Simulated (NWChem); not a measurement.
# the pair C2H5N···SiNH2Cl, step by step

Wanted: the energy (singlet C2H7ClN2Si, B97-D/def2-SVP), then the energy (singlet C2H5N, B97-D/def2-SVP), then a single-point energy (singlet SiNH2Cl, B97-D/def2-SVP), then the energy (singlet C2H5N, B97-D/def2-SVP), then the energy (singlet SiNH2Cl, B97-D/def2-SVP) of C2H7ClN2Si and its partners. 

The results are computed with NWChem 7.3.0.

### 1 The structure to begin with

The species is C2H7ClN2Si (13 atoms), meant as a singlet with charge 0. The two molecules were placed rigidly side by side, at 0.9 times their contact distance; the pair isn't optimised.

Bond lengths: C1–N2 1.257 Å, N2–C3 1.439 Å, N9–Si10 1.701 Å, Si10–Cl11 2.104 Å, C1–H4 1.100 Å, C1–H5 1.090 Å, C3–H6 1.100 Å, C3–H7 1.093 Å, C3–H8 1.093 Å, N9–H12 1.009 Å, N9–H13 1.010 Å. Some angles: C1–N2–C3 117.9°, N9–Si10–Cl11 98.2°, N2–C1–H4 123.2°, N2–C1–H5 119.4°, N2–C3–H6 113.7°, N2–C3–H7 109.0°, N2–C3–H8 109.1°, Si10–N9–H12 121.0°, Si10–N9–H13 126.0°, H4–C1–H5 117.3°.

### 2 A single-point energy at B97-D/def2-SVP (run 1)

Contents of run.nw:

```
start run
title "C2H7ClN2Si energy"
memory 2200 mb

geometry units atomic noautosym nocenter noautoz
  C     -1.34227247     1.41463008    -1.49156083
  N      0.84281785     0.59222127    -1.05522307
  C      1.17862218    -1.06582443     1.07355341
  H     -2.99559385     0.93010430    -0.32862337
  H     -1.64897502     2.67167590    -3.09329269
  H     -0.57239804    -1.43469897     2.13104415
  H      1.95813421    -2.86125322     0.41196030
  H      2.57966513    -0.24681713     2.35214211
  N      5.42623518    -2.03557519    -3.60427464
  Si     7.82751017    -0.73682311    -5.29968022
  Cl     6.98085617    -2.36948979    -8.82547454
  H      5.21898892    -1.66014330    -1.74633371
  H      4.09050117    -3.21905397    -4.27905804
end

basis spherical bse
  * library def2-SVP
end

dft
  xc becke97-d
  grid fine
  convergence energy 1e-08
  maxiter 100
  mulliken
  print low
end

task dft energy
```

Started as:

```sh
$ nwchem run.nw > run.out
```

Standard output, cut to the lines that bear on the results:

```text
[...]
 d= 0,ls=0.0,diis     1   -939.0666988917 -1.25D+03  1.19D-02  6.67D-01     5.9
[...]
 d= 0,ls=0.0,diis    12   -939.1528269011 -2.38D-09  2.12D-07  1.11D-09    54.9
         Total DFT energy =     -939.152826901101
      One electron energy =    -1907.148891084292
           Coulomb energy =      735.434173181658
    Exchange-Corr. energy =      -76.352320400191
 Nuclear repulsion energy =      308.925547471892
    Dispersion correction =       -0.011336070167
[...]
      Total Density - Mulliken Population Analysis
     ---------------------------------------------
    Atom       Charge   Shell Charges
 -----------   ------   -------------------------------------------------------
    1 C    6     5.97   1.99  0.93  0.23  2.05  0.74  0.05
    2 N    7     7.22   1.99  1.05  0.56  2.37  1.23  0.03
    3 C    6     5.90   1.98  0.92  0.08  2.12  0.76  0.04
    4 H    1     0.99   0.76  0.21  0.02
    5 H    1     0.96   0.76  0.18  0.02
    6 H    1     1.00   0.76  0.22  0.02
    7 H    1     0.98   0.76  0.20  0.02
    8 H    1     0.97   0.76  0.19  0.02
    9 N    7     7.28   1.99  1.00  0.40  2.47  1.41  0.01
   10 Si  14    13.68   2.00  1.99  1.28  0.54  5.93  0.97  0.76  0.21
[...]
```

Wall time 56 s (1 thread of Intel Xeon Platinum 8259CL at 2.50GHz (Skylake/Cascade Lake), shared host); peak memory 0.12 GiB.

### 3 C2H5N: a single-point energy at B97-D/def2-SVP (run 2)

Contents of work.nw:

```
start work
memory stack 880 mb heap 220 mb global 1100 mb
geometry units angstroms noautosym nocenter noautoz
  C     -0.710300     0.748590    -0.789300
  N      0.446000     0.313390    -0.558400
  C      0.623700    -0.564010     0.568100
  H     -1.585200     0.492190    -0.173900
  H     -0.872600     1.413790    -1.636900
  H     -0.302900    -0.759210     1.127700
  H      1.036200    -1.514110     0.218000
  H      1.365100    -0.130610     1.244700
end
basis spherical bse
  * library def2-SVP
end
dft
  xc becke97-d
  grid fine
  convergence energy 1e-08
  maxiter 100
  mulliken
  print low
end
task dft energy
```

Started as:

```sh
$ nwchem work.nw > work.out
```

Standard output, cut to the lines that bear on the results:

```text
[...]
 d= 0,ls=0.0,diis     1   -133.7085361782 -2.06D+02  1.51D-02  3.07D-01     1.5
[...]
 d= 0,ls=0.0,diis    10   -133.7499561707 -4.08D-09  9.97D-07  9.54D-09    12.0
         Total DFT energy =     -133.749956170668
      One electron energy =     -322.818522127037
           Coulomb energy =      136.053530655750
    Exchange-Corr. energy =      -19.493794780196
 Nuclear repulsion energy =       72.513259553693
    Dispersion correction =       -0.004429472878
[...]
      Total Density - Mulliken Population Analysis
     ---------------------------------------------
    Atom       Charge   Shell Charges
 -----------   ------   -------------------------------------------------------
    1 C    6     5.98   1.99  0.93  0.22  2.05  0.75  0.05
    2 N    7     7.21   1.99  1.05  0.56  2.36  1.22  0.03
    3 C    6     5.88   1.98  0.92  0.06  2.12  0.75  0.04
    4 H    1     1.00   0.76  0.22  0.02
    5 H    1     0.97   0.76  0.18  0.02
    6 H    1     1.01   0.76  0.23  0.02
    7 H    1     0.97   0.76  0.20  0.02
    8 H    1     0.97   0.76  0.20  0.02
[...]
```

Wall time 13 s (1 thread of Intel Xeon Platinum 8259CL at 2.50GHz (Skylake/Cascade Lake), shared host); peak memory 0.11 GiB.

### 4 SiNH2Cl: a single-point energy at B97-D/def2-SVP (run 3)

Contents of clh2nsi.nw:

```
start clh2nsi
title "ClH2NSi B97-D"
memory 2200 mb
geometry units angstrom noautosym nocenter noautoz
N      2.871440    -1.077180    -1.907300
Si     4.142140    -0.389910    -2.804470
Cl     3.694110    -1.253880    -4.670240
H      2.761770    -0.878510    -0.924120
H      2.164600    -1.703450    -2.264380
end
basis spherical bse
* library def2-SVP
end
dft
xc becke97-d
grid fine
convergence energy 1e-08
maxiter 100
mulliken
print low
end
task dft energy
```

Started as:

```sh
$ nwchem clh2nsi.nw > clh2nsi.out
```

Standard output, cut to the lines that bear on the results:

```text
[...]
 d= 0,ls=0.0,diis     1   -805.3560931492 -9.37D+02  1.82D-02  3.55D-01     1.4
[...]
 d= 0,ls=0.0,diis    11   -805.4003664545 -9.20D-10  3.60D-07  4.95D-10     9.9
         Total DFT energy =     -805.400366454542
      One electron energy =    -1374.258068251368
           Coulomb energy =      494.325533872006
    Exchange-Corr. energy =      -56.856018183861
 Nuclear repulsion energy =      131.390137009387
    Dispersion correction =       -0.001950900706
[...]
      Total Density - Mulliken Population Analysis
     ---------------------------------------------
    Atom       Charge   Shell Charges
 -----------   ------   -------------------------------------------------------
    1 N    7     7.29   1.99  1.00  0.40  2.47  1.43  0.01
    2 Si  14    13.67   2.00  1.99  1.28  0.54  5.93  0.97  0.75  0.21
    3 Cl  17    17.30   2.00  1.99  1.28  0.69  5.93  2.17  3.22  0.02
    4 H    1     0.87   0.72  0.11  0.05
    5 H    1     0.88   0.71  0.12  0.05
[...]
```

Run time: 11 s. Hardware: 1 thread of Intel Xeon Platinum 8259CL at 2.50GHz (Skylake/Cascade Lake), shared host; peak memory 0.11 GiB.

### 5 C2H5N among ghost functions: the energy at B97-D/def2-SVP (with ghost functions) (run 4)

Contents of a.nw:

```
start a
title "C2H5N"
memory stack 880 mb heap 220 mb global 1100 mb

geometry units angstrom noautosym nocenter noautoz
   C       -0.710300       0.748590      -0.789300
   N        0.446000       0.313390      -0.558400
   C        0.623700      -0.564010       0.568100
   H       -1.585200       0.492190      -0.173900
   H       -0.872600       1.413790      -1.636900
   H       -0.302900      -0.759210       1.127700
   H        1.036200      -1.514110       0.218000
   H        1.365100      -0.130610       1.244700
   bqN      2.871440    -1.077180    -1.907300
   bqSi     4.142140    -0.389910    -2.804470
   bqCl     3.694110    -1.253880    -4.670240
   bqH      2.761770    -0.878510    -0.924120
   bqH      2.164600    -1.703450    -2.264380
end

basis spherical bse
   C library def2-SVP
   N library def2-SVP
   H library def2-SVP
   bqN library N def2-SVP
   bqSi library Si def2-SVP
   bqCl library Cl def2-SVP
   bqH library H def2-SVP
end

dft
   xc becke97-d
   grid fine
   convergence energy 1e-08
   iterations 100
   mulliken
   print low
end

task dft
```

Started as:

```sh
$ nwchem a.nw > a.out
```

Standard output, cut to the lines that bear on the results:

```text
[...]
 d= 0,ls=0.0,diis     1   -133.7096809928 -2.06D+02  7.92D-03  3.08D-01     4.9
[...]
 d= 0,ls=0.0,diis    10   -133.7512300490 -2.34D-09  4.83D-07  8.57D-09    42.1
         Total DFT energy =     -133.751230048997
      One electron energy =     -322.790455851193
           Coulomb energy =      136.020723049313
    Exchange-Corr. energy =      -19.490327327932
 Nuclear repulsion energy =       72.513259553693
    Dispersion correction =       -0.004429472878
[...]
      Total Density - Mulliken Population Analysis
     ---------------------------------------------
    Atom       Charge   Shell Charges
 -----------   ------   -------------------------------------------------------
    1 C    6     5.98   1.99  0.93  0.22  2.05  0.74  0.05
    2 N    7     7.21   1.99  1.05  0.56  2.36  1.22  0.03
    3 C    6     5.88   1.98  0.92  0.06  2.12  0.75  0.04
    4 H    1     1.00   0.76  0.22  0.02
    5 H    1     0.97   0.76  0.18  0.02
    6 H    1     1.01   0.76  0.23  0.02
    7 H    1     0.96   0.76  0.19  0.02
    8 H    1     0.97   0.76  0.19  0.02
    9 X    0    -0.00  -0.00  0.00 -0.00 -0.00  0.00  0.00
   10 X    0     0.00   0.00  0.00 -0.00  0.00  0.00 -0.00  0.00 -0.00
[...]
```

Run time: 43 s. Hardware: 1 thread of Intel Xeon Platinum 8259CL at 2.50GHz (Skylake/Cascade Lake), shared host; peak memory 0.12 GiB.

### 6 SiNH2Cl among ghost functions: the energy at B97-D/def2-SVP (with ghost functions) (run 5)

Contents of test.nw:

```
start test
title "ClH2NSi"
memory 2200 mb
geometry noautosym nocenter noautoz
  N      2.871440    -1.077180    -1.907300
  Si     4.142140    -0.389910    -2.804470
  Cl     3.694110    -1.253880    -4.670240
  H      2.761770    -0.878510    -0.924120
  H      2.164600    -1.703450    -2.264380
  bqC     -0.710300     0.748590    -0.789300
  bqN      0.446000     0.313390    -0.558400
  bqC      0.623700    -0.564010     0.568100
  bqH     -1.585200     0.492190    -0.173900
  bqH     -0.872600     1.413790    -1.636900
  bqH     -0.302900    -0.759210     1.127700
  bqH      1.036200    -1.514110     0.218000
  bqH      1.365100    -0.130610     1.244700
end
basis spherical bse
  N library def2-SVP
  Si library def2-SVP
  Cl library def2-SVP
  H library def2-SVP
  bqC library C def2-SVP
  bqN library N def2-SVP
  bqH library H def2-SVP
end
dft
  xc becke97-d
  grid fine
  convergence energy 1e-08
  maxiter 100
  mulliken
  print low
end
task dft energy
```

Started as:

```sh
$ nwchem test.nw > test.out
```

Standard output, cut to the lines that bear on the results:

```text
[...]
 d= 0,ls=0.0,diis     1   -805.3573312806 -9.37D+02  8.58D-03  3.54D-01     5.2
[...]
 d= 0,ls=0.0,diis    11   -805.4015008807 -9.45D-10  1.72D-07  4.92D-10    46.2
         Total DFT energy =     -805.401500880675
      One electron energy =    -1374.223271093581
           Coulomb energy =      494.287242982395
    Exchange-Corr. energy =      -56.853658878169
 Nuclear repulsion energy =      131.390137009387
    Dispersion correction =       -0.001950900706
[...]
      Total Density - Mulliken Population Analysis
     ---------------------------------------------
    Atom       Charge   Shell Charges
 -----------   ------   -------------------------------------------------------
    1 N    7     7.30   1.99  1.00  0.41  2.47  1.43  0.01
    2 Si  14    13.67   2.00  1.99  1.28  0.54  5.93  0.97  0.75  0.21
    3 Cl  17    17.30   2.00  1.99  1.28  0.69  5.93  2.17  3.22  0.02
    4 H    1     0.85   0.72  0.09  0.05
    5 H    1     0.87   0.71  0.11  0.04
    6 X    0     0.00  -0.00  0.00  0.00  0.00  0.00 -0.00
    7 X    0     0.00   0.00 -0.00 -0.00 -0.00  0.00  0.00
    8 X    0    -0.00   0.00 -0.00 -0.00 -0.00  0.00 -0.00
    9 X    0    -0.00  -0.00 -0.00 -0.00
   10 X    0     0.00  -0.00  0.00 -0.00
[...]
```

Wall time 47 s (1 thread of Intel Xeon Platinum 8259CL at 2.50GHz (Skylake/Cascade Lake), shared host); peak memory 0.12 GiB.

### 7 Outcome

| quantity | value |
| --- | --- |
| run 1, B97-D/def2-SVP: total energy | -939.15283 Eh |
| run 1, B97-D/def2-SVP: dispersion energy | -29.76 kJ/mol |
| C2H5N: total energy | -133.74996 Eh |
| C2H5N: dispersion energy | -11.63 kJ/mol |
| SiNH2Cl: total energy | -805.40037 Eh |
| SiNH2Cl: dispersion energy | -5.12 kJ/mol |
| C2H5N among ghost functions: total energy | -133.75123 Eh |
| C2H5N among ghost functions: dispersion energy | -11.63 kJ/mol |
| SiNH2Cl among ghost functions: total energy | -805.40150 Eh |
| SiNH2Cl among ghost functions: dispersion energy | -5.12 kJ/mol |
| interaction energy of the rigid parts C2H5N and SiNH2Cl (parts in their own basis; closest atoms 2.16 Å apart) | -0.068 eV |
| interaction energy of the rigid parts C2H5N and SiNH2Cl (parts in the whole basis, counterpoise; closest atoms 2.16 Å apart) | -0.003 eV |

The interaction energy of the rigid parts C2H5N and SiNH2Cl (parts in their own basis; closest atoms 2.16 Å apart) is −0.07 eV (−6.6 kJ/mol): the parts attract. Without counterpoise this holds the superposition error of the basis. The interaction energy of the rigid parts C2H5N and SiNH2Cl (parts in the whole basis, counterpoise; closest atoms 2.16 Å apart) is −0.00 eV (−0.3 kJ/mol). The basis-set superposition error is 6.3 kJ/mol.
